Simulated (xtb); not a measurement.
# C3H9AlO3 (Al(OMe)3) at GFN2-xTB

Aim: a structure relaxation of C3H9AlO3 (Al(OMe)3). 

The calculation is run with xtb 6.7.1.

5 further runs of the same task are left out: 5 set aside as unsound or not needed.

## Step 1: Starting point

The species is C3H9AlO3 (16 atoms), meant as a singlet with charge 0. SMILES: `C[O][Al]([O]C)[O]C`. All atoms were displaced at random from a relaxed shape. The run starts from this shape.

Bond lengths: Al1–O2 1.661 Å, O2–C3 1.491 Å, Al1–O7 1.610 Å, O7–C8 1.307 Å, Al1–O12 1.655 Å, O12–C13 1.443 Å, C3–H4 1.073 Å, C3–H5 1.051 Å, C3–H6 1.129 Å, C8–H9 1.124 Å, C8–H10 1.113 Å, C8–H11 1.003 Å, C13–H14 1.095 Å, C13–H15 1.207 Å, C13–H16 1.052 Å. Some angles: Al1–O2–C3 153.6°, O2–Al1–O7 119.0°, O2–Al1–O12 116.3°, O7–Al1–O12 124.7°, Al1–O7–C8 158.6°, Al1–O12–C13 150.5°, O2–C3–H4 109.0°, O2–C3–H5 109.6°, O2–C3–H6 107.6°, O7–C8–H9 101.4°.

## Step 2: A geometry optimisation at GFN2-xTB

Contents of mol.coord:

```
$coord
     -0.089913169010      0.163272337168     -0.052439899958  al
      2.689231453432      0.167769885344     -1.511421851737  o
      5.306691108652     -0.776110519384     -1.957529497977  c
      5.521042742968     -2.578833653232     -1.055922266657  h
      6.619521641952      0.567409166180     -1.313869882669  h
      5.507115461429     -1.161274498105     -4.047169749327  h
     -2.099712491594      2.354636545806     -0.700464782615  o
     -3.177423300468      4.188710236062     -1.955167340322  c
     -1.553600538839      4.910226567705     -3.119862242712  h
     -3.395478797989      5.665871353159     -0.474491332632  h
     -4.740850415155      3.901150611677     -2.988280612654  h
     -0.573758645959     -2.148580809177      1.998952294629  o
     -2.140058144355     -3.378282290255      3.862467917906  c
     -0.974153817245     -3.584035670704      5.560670299801  h
     -2.508743711269     -5.493396049765      3.092839159130  h
     -3.849088656944     -2.374554259160      4.008392569250  h
$end
```

On the command line:

```bash
$ xtb mol.coord --opt tight --gfn 2 --chrg 0 --uhf 0 > out.txt 2> xtb.err
```

Output:

```text
* xtb version 6.7.1
   ID    Z sym.   atoms
    1   13 al     1
    2    8 o      2, 7, 12
    3    6 c      3, 8, 13
    4    1 h      4-6, 9-11, 14-16

           -------------------------------------------------
          |                Calculation Setup                |
           -------------------------------------------------

          program call               : xtb mol.coord --opt tight --gfn 2 --chrg 0 --uhf 0
          coordinate file            : mol.coord
          omp threads                :                     1

           -------------------------------------------------
          |                 G F N 2 - x T B                 |
           -------------------------------------------------

      * Hamiltonian:
        H0-scaling (s, p, d)           1.850000    2.230000    2.230000
        zeta-weighting                 0.500000
      * Dispersion:
        s8                             2.700000
        a1                             0.520000
        a2                             5.000000
        s9                             5.000000
      * Repulsion:
        kExp                           1.500000    1.000000
        rExp                           1.000000
      * Coulomb:
        alpha                          2.000000
        third order                    shell-resolved
        anisotropic                    true
        a3                             3.000000
        a5                             4.000000
        cn-shift                       1.200000
        cn-exp                         4.000000
        max-rad                        5.000000

          ...................................................
          :                      SETUP                      :
          :.................................................:
          :  # basis functions                  43          :
          :  # atomic orbitals                  42          :
          :  # shells                           24          :
          :  # electrons                        42          :
          :  max. iterations                   250          :
          :  Hamiltonian                  GFN2-xTB          :
          :  restarted?                      false          :
          :  GBSA solvation                  false          :
          :  PC potential                    false          :
          :  electronic temp.          300.0000000     K    :
          :  accuracy                    1.0000000          :
          :  -> integral cutoff          0.2500000E+02      :
          :  -> integral neglect         0.1000000E-07      :
          :  -> SCF convergence          0.1000000E-05 Eh   :
          :  -> wf. convergence          0.1000000E-03 e    :
          :  Broyden damping             0.4000000          :
          :  net charge                          0          :
          :  unpaired electrons                  0          :
          ...................................................

 iter      E             dE          RMSdq      gap      omega  full diag
   1    -24.5218366 -0.245218E+02  0.890E+00    4.53       0.0  T
   2    -24.6040822 -0.822456E-01  0.449E+00    4.47       1.0  T
   3    -24.6105890 -0.650680E-02  0.131E+00    3.57       1.0  T
[... 7 lines of this table left out ...]
  11    -24.6182308 -0.394325E-08  0.213E-04    4.00     117.2  T

   *** convergence criteria satisfied after 11 iterations ***

         #    Occupation            Energy/Eh            Energy/eV
      -------------------------------------------------------------
         1        2.0000           -0.6912516             -18.8099
       ...           ...                  ...                  ...
        15        2.0000           -0.5050632             -13.7435
        16        2.0000           -0.4258140             -11.5870
        17        2.0000           -0.4224464             -11.4954
[... 8 lines of this table left out ...]
        26                          0.0202064               0.5498
       ...                                ...                  ...
        42                          1.0840952              29.4997
      -------------------------------------------------------------
                  HL-Gap            0.1470735 Eh            4.0021 eV
             Fermi-level           -0.3286397 Eh           -8.9427 eV

 SCC (total)                   0 d,  0 h,  0 min,  0.059 sec
 SCC setup                      ...        0 min,  0.000 sec (  0.253%)
 Dispersion                     ...        0 min,  0.000 sec (  0.212%)
 classical contributions        ...        0 min,  0.000 sec (  0.064%)
 integral evaluation            ...        0 min,  0.019 sec ( 31.663%)
 iterations                     ...        0 min,  0.025 sec ( 42.870%)
 molecular gradient             ...        0 min,  0.014 sec ( 24.386%)
 printout                       ...        0 min,  0.000 sec (  0.522%)

[... 3 lines left out ...]
         :: total energy             -24.378259464271 Eh    ::
[... 39 lines left out ...]
          :   energy convergence         0.1000000E-05 Eh   :
          :   grad. convergence          0.8000000E-03 Eh/α :
[... 26 lines left out ...]
 * total energy  :   -24.3782595 Eh     change       -0.4335021E-10 Eh
[... 16 lines left out ...]
 * total energy  :   -24.4110099 Eh     change       -0.3275046E-01 Eh
[... 16 lines left out ...]
 * total energy  :   -24.4178606 Eh     change       -0.6850661E-02 Eh
[... 16 lines left out ...]
 * total energy  :   -24.4183063 Eh     change       -0.4457606E-03 Eh
[... 16 lines left out ...]
 * total energy  :   -24.4180647 Eh     change        0.2416895E-03 Eh
[... 16 lines left out ...]
 * total energy  :   -24.4184892 Eh     change       -0.4245099E-03 Eh
[... 17 lines left out ...]
 * total energy  :   -24.4185159 Eh     change       -0.2669123E-04 Eh
[... 18 lines left out ...]
 * total energy  :   -24.4185518 Eh     change       -0.3590925E-04 Eh
[... 18 lines left out ...]
 * total energy  :   -24.4185681 Eh     change       -0.1631499E-04 Eh
[... 18 lines left out ...]
 * total energy  :   -24.4185855 Eh     change       -0.1738685E-04 Eh
[... 17 lines left out ...]
 * total energy  :   -24.4185923 Eh     change       -0.6845725E-05 Eh
[... 17 lines left out ...]
 * total energy  :   -24.4185973 Eh     change       -0.5019752E-05 Eh
[... 17 lines left out ...]
 * total energy  :   -24.4186015 Eh     change       -0.4203580E-05 Eh
[... 18 lines left out ...]
 * total energy  :   -24.4186083 Eh     change       -0.6778140E-05 Eh
[... 17 lines left out ...]
 * total energy  :   -24.4186106 Eh     change       -0.2264020E-05 Eh
[... 16 lines left out ...]
 * total energy  :   -24.4186123 Eh     change       -0.1770230E-05 Eh
[... 16 lines left out ...]
 * total energy  :   -24.4186145 Eh     change       -0.2151645E-05 Eh
[... 16 lines left out ...]
 * total energy  :   -24.4186156 Eh     change       -0.1091599E-05 Eh
[... 16 lines left out ...]
 * total energy  :   -24.4186163 Eh     change       -0.6961463E-06 Eh
[... 4 lines left out ...]
   *** GEOMETRY OPTIMIZATION CONVERGED AFTER 19 ITERATIONS ***
[... 2 lines left out ...]
 total energy gain   :        -0.0403568 Eh      -25.3243 kcal/mol
[... 15 lines left out ...]
 final structure:
[... 34 lines left out ...]
          |                Final Singlepoint                |
[... 18 lines left out ...]
          :  -> SCF convergence          0.1000000E-05 Eh   :
          :  -> wf. convergence          0.1000000E-03 e    :
[... 10 lines left out ...]
   *** convergence criteria satisfied after 3 iterations ***
[... 25 lines left out ...]
         :::::::::::::::::::::::::::::::::::::::::::::::::::::
         ::                     SUMMARY                     ::
         :::::::::::::::::::::::::::::::::::::::::::::::::::::
         :: total energy             -24.418616285353 Eh    ::
         :: gradient norm              0.000321422997 Eh/a0 ::
         :: HOMO-LUMO gap              4.370139464429 eV    ::
         ::.................................................::
         :: SCC energy               -24.638701349936 Eh    ::
         :: -> isotropic ES            0.102765752197 Eh    ::
         :: -> anisotropic ES          0.007726774734 Eh    ::
         :: -> anisotropic XC          0.001025191095 Eh    ::
         :: -> dispersion             -0.007540233462 Eh    ::
         :: repulsion energy           0.220085064582 Eh    ::
         :: add. restraining           0.000000000000 Eh    ::
         :: total charge               0.000000000000 e     ::
         :::::::::::::::::::::::::::::::::::::::::::::::::::::

           -------------------------------------------------
          |                Property Printout                |
           -------------------------------------------------

    * Orbital Energies and Occupations

         #    Occupation            Energy/Eh            Energy/eV
      -------------------------------------------------------------
         1        2.0000           -0.6814630             -18.5436
       ...           ...                  ...                  ...
         9        2.0000           -0.5233754             -14.2418
        10        2.0000           -0.5231789             -14.2364
        11        2.0000           -0.5231477             -14.2356
[... 20 lines of this table left out ...]
        32                          0.1730905               4.7100
       ...                                ...                  ...
        42                          1.0027367              27.2859
      -------------------------------------------------------------
                  HL-Gap            0.1605997 Eh            4.3701 eV
             Fermi-level           -0.3359137 Eh           -9.1407 eV

     #   Z          covCN         q      C6AA      α(0)
     1  13 al       2.277     0.442   111.430    22.939
     2   8 o        1.586    -0.330    19.573     5.970
     3   6 c        3.647     0.042    20.185     6.455
[... 12 lines of this table left out ...]
    16   1 h        0.924     0.047     2.360     2.403

 Mol. C6AA /au·bohr⁶  :       2535.386770
 Mol. C8AA /au·bohr⁸  :      77093.298097
 Mol. α(0) /au        :         81.847299

Wiberg/Mayer (AO) data.
largest (>0.10) Wiberg bond orders for each atom

 ---------------------------------------------------------------------------
     #   Z sym  total        # sym  WBO       # sym  WBO       # sym  WBO
 ---------------------------------------------------------------------------
     1  13 al   4.050 --    12 o    1.305     2 o    1.305     7 o    1.305
     2   8 o    2.388 --     1 al   1.305     3 c    0.975
     3   6 c    3.946 --     4 h    0.980     5 h    0.978     6 h    0.978
                             2 o    0.975
     4   1 h    0.998 --     3 c    0.980
     5   1 h    0.998 --     3 c    0.978
     6   1 h    0.998 --     3 c    0.978
     7   8 o    2.387 --     1 al   1.305     8 c    0.975
     8   6 c    3.946 --     9 h    0.980    11 h    0.978    10 h    0.978
                             7 o    0.975
     9   1 h    0.998 --     8 c    0.980
    10   1 h    0.998 --     8 c    0.978
    11   1 h    0.998 --     8 c    0.978
    12   8 o    2.388 --     1 al   1.305    13 c    0.975
    13   6 c    3.946 --    16 h    0.980    15 h    0.978    14 h    0.978
                            12 o    0.975
    14   1 h    0.998 --    13 c    0.978
    15   1 h    0.998 --    13 c    0.978
    16   1 h    0.998 --    13 c    0.980
 ---------------------------------------------------------------------------

Topologies differ in total number of bonds
Writing topology from bond orders to xtbtopo.mol

molecular dipole:
                 x           y           z       tot (Debye)
 q only:        0.001       0.000       0.001
   full:        0.001       0.000       0.000       0.003
molecular quadrupole (traceless):
                xx          xy          yy          xz          yz          zz
 q only:        1.498      -1.569      -0.026      -2.000      -3.170      -1.473
  q+dip:        0.966      -1.012      -0.016      -1.290      -2.047      -0.950
   full:        0.585      -0.605      -0.019      -0.780      -1.237      -0.566

           -------------------------------------------------
          |                Geometry Summary                 |
           -------------------------------------------------

      molecular mass/u    :      120.0834277
   center of mass at/Å    :        0.0174913       0.0130926      -0.0215221
  moments of inertia/u·Å² :        0.2804483E+03   0.2809994E+03   0.5518484E+03
rotational constants/cm⁻¹ :        0.6010959E-01   0.5999169E-01   0.3054758E-01

 * 15 selected distances

     #   Z          #   Z                                           value/Å
     1  13 al       2   8 o                                       1.6579211
     2   8 o        3   6 c                                       1.3986341
     3   6 c        4   1 h                                       1.0915165
     3   6 c        5   1 h                                       1.0937337
     3   6 c        6   1 h                                       1.0937370
     1  13 al       7   8 o                                       1.6582733 (max)
     7   8 o        8   6 c                                       1.3987653
     8   6 c        9   1 h                                       1.0914538 (min)
     8   6 c       10   1 h                                       1.0936487
     8   6 c       11   1 h                                       1.0936373
     1  13 al      12   8 o                                       1.6578083
    12   8 o       13   6 c                                       1.3986818
    13   6 c       14   1 h                                       1.0936674
    13   6 c       15   1 h                                       1.0936620
    13   6 c       16   1 h                                       1.0914968

 * 3 distinct bonds (by element types)

   Z      Z             #   av. dist./Å        max./Å        min./Å
   1 H    6 C           9     1.0929503     1.0937370     1.0914538
   6 C    8 O           3     1.3986937     1.3987653     1.3986341
   8 O   13 Al          3     1.6580009     1.6582733     1.6578083

optimized geometry written to: xtbopt.coord

           -------------------------------------------------
          | TOTAL ENERGY              -24.418616285353 Eh   |
          | GRADIENT NORM               0.000321422997 Eh/α |
          | HOMO-LUMO GAP               4.370139464429 eV   |
           -------------------------------------------------

------------------------------------------------------------------------
------------------------------------------------------------------------
 total:
 * wall-time:     0 d,  0 h,  0 min,  0.773 sec
 *  cpu-time:     0 d,  0 h,  0 min,  0.414 sec
 * ratio c/w:     0.535 speedup
 SCF:
 * wall-time:     0 d,  0 h,  0 min,  0.059 sec
 *  cpu-time:     0 d,  0 h,  0 min,  0.022 sec
 * ratio c/w:     0.377 speedup
 ANC optimizer:
 * wall-time:     0 d,  0 h,  0 min,  0.671 sec
 *  cpu-time:     0 d,  0 h,  0 min,  0.367 sec
 * ratio c/w:     0.547 speedup
```

Standard error:

```text
normal termination of xtb
```

It took 0.87 s on 1 thread of Intel Xeon at 2.70GHz, shared host.

The path in brief:

```
step  energy from the first frame kept (eV)
   0                                 0.0000
   1                                -0.8912
   2                                -1.0776
   3                                -1.0897
   4                                -1.0832
   5                                -1.0947
   6                                -1.0954
   7                                -1.0964
   8                                -1.0969
   9                                -1.0973
  10                                -1.0975
  11                                -1.0977
  12                                -1.0978
  13                                -1.0979
  14                                -1.0980
  15                                -1.0981
  16                                -1.0981
  17                                -1.0981
  18                                -1.0982
```

After the run. Bond lengths: Al1–O2 1.658 Å, O2–C3 1.399 Å, Al1–O7 1.658 Å, O7–C8 1.399 Å, Al1–O12 1.658 Å, O12–C13 1.399 Å, C3–H4 1.092 Å, C3–H5 1.094 Å, C3–H6 1.094 Å, C8–H9 1.091 Å, C8–H10 1.094 Å, C8–H11 1.094 Å, C13–H14 1.094 Å, C13–H15 1.094 Å, C13–H16 1.091 Å. Some angles: Al1–O2–C3 150.6°, O2–Al1–O7 119.9°, O2–Al1–O12 120.1°, O7–Al1–O12 120.0°, Al1–O7–C8 150.5°, Al1–O12–C13 150.6°, O2–C3–H4 111.6°, O2–C3–H5 109.2°, O2–C3–H6 109.2°, O7–C8–H9 111.6°.

## Step 3: Summary of results

At GFN2-xTB:

```
                      quantity          value
       total energy at the end   -24.41862 Eh
                 dipole moment         0.00 D
                   HOMO energy      -11.33 eV
                   LUMO energy       -6.96 eV
                 HOMO–LUMO gap        4.37 eV
             dispersion energy  -19.80 kJ/mol
mean polarisability (D4 model)     81.8 bohr³
```

What this shows: At the final geometry: Bond lengths: Al1–O2 1.658 Å, O2–C3 1.399 Å, Al1–O7 1.658 Å, O7–C8 1.399 Å, Al1–O12 1.658 Å, O12–C13 1.399 Å, C3–H4 1.092 Å, C3–H5 1.094 Å, C3–H6 1.094 Å, C8–H9 1.091 Å, C8–H10 1.094 Å, C8–H11 1.094 Å, C13–H14 1.094 Å, C13–H15 1.094 Å, C13–H16 1.091 Å. Some angles: Al1–O2–C3 150.6°, O2–Al1–O7 119.9°, O2–Al1–O12 120.1°, O7–Al1–O12 120.0°, Al1–O7–C8 150.5°, Al1–O12–C13 150.6°, O2–C3–H4 111.6°, O2–C3–H5 109.2°, O2–C3–H6 109.2°, O7–C8–H9 111.6°. The optimisation took 19 steps and changed the energy by -1.098 eV.
